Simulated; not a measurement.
# B2H4S: atomisation energy in Python

The task is an atomisation energy, for B2H4S. SMILES: BSB.

Program: an electronic-structure code through its Python package. Level of theory: CAM-B3LYP/pcseg-2. These are calculated values, not measurements.

## (1) The structure

Bond lengths: B1–S2 1.835 Å, S2–B3 1.862 Å, B1–H4 1.163 Å, B1–H5 1.237 Å, B3–H6 1.205 Å, B3–H7 1.212 Å. Angles: B1–S2–B3 90.8°, S2–B1–H4 123.0°, S2–B1–H5 120.2°, H4–B1–H5 116.8°, S2–B3–H6 121.2°, S2–B3–H7 121.5°, H6–B3–H7 117.1°.

The script holds or builds the structure itself.

## (2) The script

Input file b2h4s.py:

```python
from collections import Counter

import dft

BASIS_SET = "pcseg-2"
FUNCTIONAL = "cam_b3lyp"


def energy(molecule, charge=0, unpaired=0):
    calc = (
        molecule.calculation()
        .basis(gaussian=BASIS_SET)
        .functional(FUNCTIONAL)
    )
    if charge:
        calc = calc.charge(charge)
    if unpaired:
        calc = calc.spin("collinear", total=unpaired)
    return calc.run(threads=1, pin="off").report["free_energy_ev"]

GEOMETRY = """
B    -1.22230   -0.17350   -0.47210
S    -0.40390   -0.71850    1.07690
B     1.19560    0.06870    0.53790
H    -1.20770   -0.80200   -1.45030
H    -1.80790    0.91510   -0.51770
H     1.47620    1.19540    0.86050
H     2.03130   -0.55320   -0.08090
"""

b2h4s = dft.Crystal.molecule()
for line in GEOMETRY.strip().splitlines():
    symbol, *xyz = line.split()
    b2h4s = b2h4s.atom(symbol, [float(v) for v in xyz])

unpaired = {"B": 1, "S": 2, "H": 1}
counts = Counter(site.symbol for site in b2h4s.cartesian_sites)
atom_energy = {s: energy(dft.Crystal.molecule().atom(s, (0, 0, 0)), 0, unpaired[s]) for s in counts}
whole = energy(b2h4s, 0, 0)
for s, e in atom_energy.items():
    print(f"{s:2s} x{counts[s]}  {e:14.5f} eV")
print(f"B2H4S: {whole:.5f} eV")
split = sum(counts[s] * e for s, e in atom_energy.items()) - whole
print(f"atomisation energy (no zero-point term): {split:.3f} eV, {split / sum(counts.values()):.3f} eV an atom")
```

## (3) Running it

On the command line:

```sh
$ python b2h4s.py
```

Standard output:

```text
B  x2      -670.50628 eV
S  x1    -10833.83346 eV
H  x4       -13.57911 eV
B2H4S: -12252.32878 eV
atomisation energy (no zero-point term): 23.166 eV, 3.309 eV an atom
```

It took 3.9 s on 1 thread of Arm Neoverse V2, shared host; peak memory 0.32 GiB.

## (4) The engine's runs

The 4 runs, in the order started:

| run | system | unpaired or total moment | energy (eV) | <S²> | SCF cycles | CPU time (s) |
| --- | --- | --- | --- | --- | --- | --- |
| 1 | B | 1 | -670.5063 | 0.75 | 13 | 0.19 |
| 2 | S | 2 | -10833.8335 | 2.00 | 12 | 0.3 |
| 3 | H | 1 | -13.5791 | 0.75 | 10 | 0.08 |
| 4 | B2H4S | not set | -12252.3288 | 0.00 | 17 | 2.9 |

Totals carry meaning only in balanced differences at one level of theory.

## (5) Results

```
                         quantity      value
atomisation energy, no zero point  23.166 eV
                    runs compared          4
```

In words: Zero-point motion and spin-orbit terms of the atoms are left out, and both would lower it. 23.166 eV from the electronic energies, without the zero-point term. The geometry is a force-field or estimated start, not a minimum of this method, and the basis set is short of its limit. All parts are taken at fixed geometry, without zero-point energy.
